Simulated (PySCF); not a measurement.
**IrO₃⁻: structure of the singlet**

The task is one start of a wider search on IrO₃⁻: the singlet, from a B3LYP minimum start. It is relaxed, tested by its Hessian and followed downhill if it is a saddle.

Computed with PySCF 2.14.0. Level: B3LYP, basis Ir def2-SVPD with ECP60, O def2-SVPD, scalar-relativistic core potentials, no spin–orbit coupling, density fitting.

## 1. The starting structure

4 atoms, charge -1, spin multiplicity 1.

Bond lengths: Ir1–O2 1.719 Å, Ir1–O3 1.780 Å, Ir1–O4 1.780 Å. Angles: O2–Ir1–O3 128.3°, O2–Ir1–O4 128.3°, O3–Ir1–O4 103.4°.

Coordinates in bohr (charge -1 multiplicity 1):
```
Ir    0.0612    0.0000    0.0000
O     3.3099    0.0004    0.0000
O    -2.0247    2.6385    0.0000
O    -2.0241   -2.6390    0.0000
```

## 2. Finding the electronic state

The steps below are one call of a driver around PySCF. For each, scf.py gives the equivalent set-up of the SCF; relaxations use the driver's own optimiser. After this first run the driver tries any further starts and a stability analysis.

scf.py

```python
from pyscf import gto, scf, dft
mol = gto.M(atom='''
Ir     0.032412     0.000004     0.000000
O      1.751533     0.000202     0.000000
O     -1.071437     1.396243    -0.000000
O     -1.071116    -1.396489    -0.000000''',
    basis={'Ir': 'def2-SVPD', 'O': 'def2-SVPD'},
    ecp={'Ir': 'def2-SVPD'},
    charge=-1, spin=0)
mf = dft.RKS(mol, xc='B3LYP')
mf.grids.atom_grid = (50, 194)
aux = {'Ir': 'def2-universal-JKFIT', 'O': 'def2-universal-JKFIT'}
mf = mf.density_fit(auxbasis=aux)
mf.conv_tol = 1e-08
mf.diis_space = 10
mf.max_cycle = 60
mf.init_guess = 'minao'
mf.verbose = 4
mf.kernel()
```

On the command line:

```
$ OMP_NUM_THREADS=2 python axn.py task.json out
```

Standard output:

```text
init E= -317.924735414553
  HOMO = -0.617129142346588  LUMO = -0.593633437682175  gap/eV = 0.63935
cycle= 1 E= -329.644048397939  delta_E= -11.7  |g|= 1.05  |ddm|= 8.25
  HOMO = 0.170869478569897  LUMO = 0.18369916656113  gap/eV = 0.34911
cycle= 2 E= -327.236505576245  delta_E= 2.41  |g|= 2.95  |ddm|= 81.6
  HOMO = -0.0314645627142092  LUMO = 0.0716067495520036  gap/eV = 2.80471
cycle= 3 E= -329.51662835366  delta_E= -2.28  |g|= 1.36  |ddm|= 81.4
  HOMO = -0.0482821663346122  LUMO = 0.00962270361813822  gap/eV = 1.57567
cycle= 4 E= -329.892211766904  delta_E= -0.376  |g|= 0.31  |ddm|= 0.84
  HOMO = -0.0489299326019896  LUMO = 0.00711807569871681  gap/eV = 1.52514
cycle= 5 E= -329.865067650835  delta_E= 0.0271  |g|= 0.49  |ddm|= 0.543
  HOMO = -0.0192348293438407  LUMO = 0.0443303908499786  gap/eV = 1.72970
cycle= 6 E= -329.912984888048  delta_E= -0.0479  |g|= 0.0447  |ddm|= 0.47
  HOMO = -0.0223498614502979  LUMO = 0.0434745346106915  gap/eV = 1.79117
cycle= 7 E= -329.913444860962  delta_E= -0.00046  |g|= 0.00955  |ddm|= 0.0401
  HOMO = -0.0236720723276775  LUMO = 0.0427827448710296  gap/eV = 1.80833
cycle= 8 E= -329.913464876746  delta_E= -2e-05  |g|= 0.00253  |ddm|= 0.00933
  HOMO = -0.0239398126998118  LUMO = 0.0425044881192953  gap/eV = 1.80804
cycle= 9 E= -329.913466054862  delta_E= -1.18e-06  |g|= 0.00135  |ddm|= 0.00356
  HOMO = -0.0239704448378895  LUMO = 0.0424814937875269  gap/eV = 1.80825
cycle= 10 E= -329.913465707864  delta_E= 3.47e-07  |g|= 0.00192  |ddm|= 0.00269
  HOMO = -0.0240170694985942  LUMO = 0.0424500661376186  gap/eV = 1.80866
cycle= 11 E= -329.913466522561  delta_E= -8.15e-07  |g|= 0.000136  |ddm|= 0.00186
  HOMO = -0.0240222844159064  LUMO = 0.0424525148457775  gap/eV = 1.80887
cycle= 12 E= -329.913466528961  delta_E= -6.4e-09  |g|= 4.45e-05  |ddm|= 0.000334
  HOMO = -0.0240144852549982  LUMO = 0.0424521947955299  gap/eV = 1.80865
Extra cycle  E= -329.913466521672  delta_E= 7.29e-09  |g|= 0.000195  |ddm|= 0.000167
converged SCF energy = -329.913466521672
```

This step, with its further starts and checks, needed 4.5 s of wall time on 2 threads of Intel Xeon 6975P-C (Granite Rapids), shared host.

No lower closed-shell solution turned up in the test of internal stability.

## 3. Relaxation: B3LYP minimum start, singlet

The program finds C2v symmetry in the start, which this walk keeps. The walk stops when the largest gradient is under 0.0003 Eh/bohr and the energy has settled too.

Edit scf.py of step 2 so:

```diff
@@ -5,2 +5,2 @@
-O     -1.071437     1.396243    -0.000000
-O     -1.071116    -1.396489    -0.000000''',
+O     -1.071437     1.396243     0.000000
+O     -1.071116    -1.396489     0.000000''',
@@ -17 +16,0 @@
-mf.init_guess = 'minao'
```

Energy and gradient, step by step:

```csv
step,energy (Eh),change (kJ/mol),largest symmetric gradient (Eh/bohr)
0,-329.913467,0.00,0.00004
```

The walk took 1.9 s.

Positions (Å) and forces (eV/Å) along the way:

```
step 0
Ir   0.032   0.000   0.000  -0.002   0.000   0.000
O    1.752   0.000   0.000   0.001   0.000   0.000
O   -1.071   1.396   0.000   0.001   0.000   0.000
O   -1.071  -1.396   0.000   0.001   0.000   0.000
```

After 0 steps and 0.0 kJ/mol it ends at C2v: Ir–O 1.719 Å, Ir–O 1.780 Å (×2); O–Ir–O 103.4°, O–Ir–O 128.3° (×2).

## 4. Is it a minimum? Harmonic modes

The point is checked on the finer grid, and tightened if its gradient asks for it. The Hessian and the dipole derivatives come from central differences of analytic gradients, with steps of 0.02 bohr.

Edit scf.py of step 3 so:

```diff
@@ -3,4 +3,4 @@
-Ir     0.032412     0.000004     0.000000
-O      1.751533     0.000202     0.000000
-O     -1.071437     1.396243     0.000000
-O     -1.071116    -1.396489     0.000000''',
+Ir     0.032524     0.000004     0.000000
+O      1.751592     0.000202     0.000000
+O     -1.071523     1.395972     0.000000
+O     -1.071201    -1.396219     0.000000''',
@@ -11 +11 @@
-mf.grids.atom_grid = (50, 194)
+mf.grids.atom_grid = (75, 302)
@@ -14 +14 @@
-mf.conv_tol = 1e-08
+mf.conv_tol = 1e-10
```

The driver hands on the density of the step before, so the log starts near convergence.

Log of the central SCF (cycles and frontier levels):

```text
init E= -329.913525601339
  HOMO = -0.0240132203951333  LUMO = 0.042491078738415  gap/eV = 1.80967
cycle= 1 E= -329.913525588618  delta_E= 1.27e-08  |g|= 0.000249  |ddm|= 0.000243
  HOMO = -0.0240166777394677  LUMO = 0.0424921506864706  gap/eV = 1.80980
cycle= 2 E= -329.913525179375  delta_E= 4.09e-07  |g|= 0.00141  |ddm|= 0.00138
  HOMO = -0.0240147764366974  LUMO = 0.0424910723640757  gap/eV = 1.80972
cycle= 3 E= -329.913525601655  delta_E= -4.22e-07  |g|= 2.15e-05  |ddm|= 0.00117
  HOMO = -0.0240142019679617  LUMO = 0.0424908999585227  gap/eV = 1.80970
cycle= 4 E= -329.91352560175  delta_E= -9.49e-11  |g|= 1.2e-06  |ddm|= 1.4e-05
  HOMO = -0.0240138938214898  LUMO = 0.0424913309282466  gap/eV = 1.80970
Extra cycle  E= -329.913525601748  delta_E= 1.93e-12  |g|= 2.99e-06  |ddm|= 4.26e-06
converged SCF energy = -329.913525601748
```

The whole step took 43 s.

Geometry: C2v; Ir–O 1.719 Å, Ir–O 1.780 Å (×2); O–Ir–O 103.3°, O–Ir–O 128.3° (×2).

Harmonic modes (main isotopes):

```
symmetry  ω (cm⁻¹)  IR (km/mol)     type
      b2        88         99.6     bend
      b1       215          9.8     bend
      a1       325          0.3     bend
      b2       711          393  stretch
      a1       872          103  stretch
      a1       939          160  stretch
```

All wavenumbers are real: a minimum.

Properties at this point:

| Quantity | Value |
| --- | --- |
| Dipole moment about the centre of mass | 1.90 D |
| Highest occupied level | -0.65 eV |
| Lowest empty level | 1.16 eV |
| Rotational constants | 0.2704, 0.196, 0.1136 cm⁻¹ |
| Zero-point energy | 18.8 kJ/mol |
| Principal polarisabilities | 43.0, 66.6, 68.5 bohr³ |
| Principal traceless quadrupole moments about the centre of mass | -5.96, -4.00, 9.96 D Å |
| Entropy at 298.15 K and 1 bar | 308.1 J/(mol K) |
| Heat capacity Cp at 298.15 K | 63.4 J/(mol K) |
| Enthalpy at 298.15 K above 0 K | 14.91 kJ/mol |
| Rotational symmetry number | 2 |

Charges (e) and bond orders:

| atom | Mulliken | Löwdin | polar tensor | Mayer order to Ir1 |
| --- | --- | --- | --- | --- |
| Ir1 | 1.33 | 0.94 | 1.60 | – |
| O2 | -0.75 | -0.58 | -0.86 | 1.28 |
| O3,4 | -0.79 | -0.68 | -0.87 | 1.22 |

Mulliken populations on Ir1 (outside its core potential): s 2.97, p 5.99, d 6.61, f 0.10.

## 5. The broken-symmetry singlet

A stability analysis found the closed shell of the lowest minimum unstable towards spin polarisation, so the unrestricted solution is followed.

The program finds C2v symmetry in the start, which may break. The walk stops when the largest gradient is under 0.0003 Eh/bohr and the energy has settled too.

Edit scf.py of step 4 so:

```diff
@@ -3,4 +3,4 @@
-Ir     0.032524     0.000004     0.000000
-O      1.751592     0.000202     0.000000
-O     -1.071523     1.395972     0.000000
-O     -1.071201    -1.396219     0.000000''',
+Ir     0.032442     0.000004     0.000000
+O      1.751510     0.000202     0.000000
+O     -1.071605     1.395972     0.000000
+O     -1.071284    -1.396219     0.000000''',
@@ -10,2 +10,2 @@
-mf = dft.RKS(mol, xc='B3LYP')
-mf.grids.atom_grid = (75, 302)
+mf = dft.UKS(mol, xc='B3LYP')
+mf.grids.atom_grid = (50, 194)
@@ -14 +14 @@
-mf.conv_tol = 1e-10
+mf.conv_tol = 1e-08
```

The optimiser's trace:

```csv
step,energy (Eh),change (kJ/mol),largest gradient (Eh/bohr)
0,-329.925061,0.00,0.04950
1,-329.929097,-10.60,0.00948
2,-329.930754,-14.95,0.00199
3,-329.930862,-15.23,0.00128
4,-329.930486,-14.24,0.00685
5,-329.930874,-15.26,0.00047
6,-329.930875,-15.27,0.00022
```

The walk took 25 s.

Positions (Å) and forces (eV/Å) along the way:

```
step 0
Ir   0.032   0.000   0.000  -2.545   0.000   0.000
O    1.752   0.000   0.000   1.304   0.000   0.000
O   -1.072   1.396   0.000   0.621   0.249   0.000
O   -1.071  -1.396   0.000   0.621  -0.249   0.000
step 1
Ir  -0.014   0.000   0.000  -0.487   0.000   0.000
O    1.746   0.000   0.000  -0.288   0.000   0.000
O   -1.046   1.442   0.000   0.388   0.099   0.000
O   -1.045  -1.442   0.000   0.388  -0.099   0.000
step 3
Ir  -0.067   0.000  -0.007  -0.052  -0.001   0.066
O    1.691   0.000   0.002  -0.017   0.000  -0.022
O   -0.992   1.507   0.002   0.034  -0.035  -0.022
O   -0.991  -1.508   0.002   0.035   0.036  -0.022
step 6
Ir  -0.069   0.000   0.000  -0.009   0.000   0.002
O    1.689   0.000   0.000  -0.005   0.000  -0.001
O   -0.990   1.509   0.000   0.007  -0.011  -0.001
O   -0.989  -1.509   0.000   0.007   0.011  -0.001
```

It settles in C2v symmetry, 15.3 kJ/mol below the start, after 6 steps: Ir–O 1.758 Å, Ir–O 1.767 Å (×2); O–Ir–O 117.3°, O–Ir–O 121.4° (×2).

## 6. Hessian and properties

As before: finer grid, then central differences.

Edit scf.py of step 5 so:

```diff
@@ -3,4 +3,4 @@
-Ir     0.032442     0.000004     0.000000
-O      1.751510     0.000202     0.000000
-O     -1.071605     1.395972     0.000000
-O     -1.071284    -1.396219     0.000000''',
+Ir     0.005343     0.000001     0.000000
+O      1.763621     0.000202     0.000024
+O     -0.914638     1.508640    -0.000012
+O     -0.914292    -1.508850    -0.000012''',
@@ -11 +11 @@
-mf.grids.atom_grid = (50, 194)
+mf.grids.atom_grid = (75, 302)
@@ -14 +14 @@
-mf.conv_tol = 1e-08
+mf.conv_tol = 1e-10
```

Log of the central SCF (cycles and frontier levels):

```text
init E= -329.930757264418
[... the frontier-level lines of each cycle are left out ...]
cycle= 1 E= -329.930757260508  delta_E= 3.91e-09  |g|= 0.0001  |ddm|= 8.45e-05
cycle= 2 E= -329.930757188169  delta_E= 7.23e-08  |g|= 0.00043  |ddm|= 0.000362
cycle= 3 E= -329.930757264098  delta_E= -7.59e-08  |g|= 3.68e-05  |ddm|= 0.0003
cycle= 4 E= -329.930757264655  delta_E= -5.57e-10  |g|= 3.32e-07  |ddm|= 2.5e-05
cycle= 5 E= -329.930757264655  delta_E= -2.27e-13  |g|= 2.79e-07  |ddm|= 9.65e-07
Extra cycle  E= -329.930757264657  delta_E= -1.65e-12  |g|= 7.7e-07  |ddm|= 1.39e-06
converged SCF energy = -329.930757264657  <S^2> = 1.0047264  2S+1 = 2.2402914
```

The whole step needed 2.1 min of wall time on 2 threads of Intel Xeon 6975P-C (Granite Rapids), shared host.

Geometry: C2v; Ir–O 1.758 Å, Ir–O 1.767 Å (×2); O–Ir–O 117.3°, O–Ir–O 121.4° (×2).

Modes, for the most abundant isotopes:

```json
{"ω (cm⁻¹)": "215", "IR (km/mol)": "19.9"}
{"ω (cm⁻¹)": "219", "IR (km/mol)": "10.8"}
{"ω (cm⁻¹)": "252", "IR (km/mol)": "7.6"}
{"ω (cm⁻¹)": "815", "IR (km/mol)": "321"}
{"ω (cm⁻¹)": "822", "IR (km/mol)": "41.6"}
{"ω (cm⁻¹)": "894", "IR (km/mol)": "7.5"}
```

All wavenumbers are real: a minimum.

The SCF density has lower symmetry than the nuclear frame, so the modes carry no labels.

Constants and moments:

* Dipole moment about the centre of mass: 0.11 D
* Highest occupied level: -1.10 eV
* Lowest empty level: 1.63 eV
* Rotational constants: 0.2315, 0.2203, 0.1129 cm⁻¹
* Zero-point energy: 19.2 kJ/mol
* Principal polarisabilities: 43.6, 68.9, 121.8 bohr³
* Principal traceless quadrupole moments about the centre of mass: -5.90, -4.08, 9.98 D Å
* Entropy at 298.15 K and 1 bar: 302.7 J/(mol K)
* Heat capacity Cp at 298.15 K: 63.1 J/(mol K)
* Enthalpy at 298.15 K above 0 K: 14.52 kJ/mol
* Rotational symmetry number: 2
* Spin squared ⟨S²⟩: 1.005

Charges (e) and bond orders:

| atom | Mulliken | Löwdin | polar tensor | spin (Mulliken) | Mayer order to Ir1 |
| --- | --- | --- | --- | --- | --- |
| Ir1 | 1.32 | 0.93 | 0.69 | 0.00 | – |
| O2 | -0.81 | -0.67 | -0.67 | 0.00 | 1.21 |
| O3 | -0.76 | -0.63 | -0.51 | 0.41 | 1.25 |
| O4 | -0.76 | -0.63 | -0.51 | -0.41 | 1.25 |

Mulliken populations on Ir1 (outside its core potential): s 2.97, p 5.98, d 6.63, f 0.10.

## 7. The points found, side by side

| spin | group | bonds | imaginary modes (cm⁻¹) | ΔE (kJ/mol) | with zero-point energy |
| --- | --- | --- | --- | --- | --- |
| broken-symmetry (Ms = 0) | C2v (density of lower symmetry) | Ir–O 1.758 Å, Ir–O 1.767 Å (×2) | none | 0.0 | 0.0 |
| singlet | C2v | Ir–O 1.719 Å, Ir–O 1.780 Å (×2) | none | 45.2 | 44.8 |

## 8. Outcome

| quantity | value |
| --- | --- |
| minimum | broken-symmetry (Ms = 0), C2v |
| geometry | Ir–O 1.758 Å, Ir–O 1.767 Å (×2); O–Ir–O 117.3°, O–Ir–O 121.4° (×2) |
| wavenumbers (cm⁻¹) | 215, 219, 252, 815, 822, 894 |
| dipole moment (centre of mass) | 0.11 D |
| highest occupied, lowest empty level (either spin) | -1.10, 1.63 eV |
| polar-tensor charge of Ir1 | +0.69 e |
| zero-point energy | 19.2 kJ/mol |
| entropy at 298.15 K | 302.7 J/(mol K) |
| ⟨S²⟩ | 1.005 |

What this shows: The B3LYP minimum start keeps its C2v symmetry and ends in a minimum. The determinant is spin-contaminated (⟨S²⟩ = 1.00 against 0.00), so it is no pure spin state. The strongest infrared band lies at 815 cm⁻¹ (stretch). Other starts or spin states, not run here, may lie lower. The determinant is spin-contaminated (⟨S²⟩ = 1.00, pure value 0.00). The SCF density has lower symmetry than the nuclear frame. With an element this heavy the missing spin–orbit coupling can shift these numbers.

The search up to here took 3.4 min.
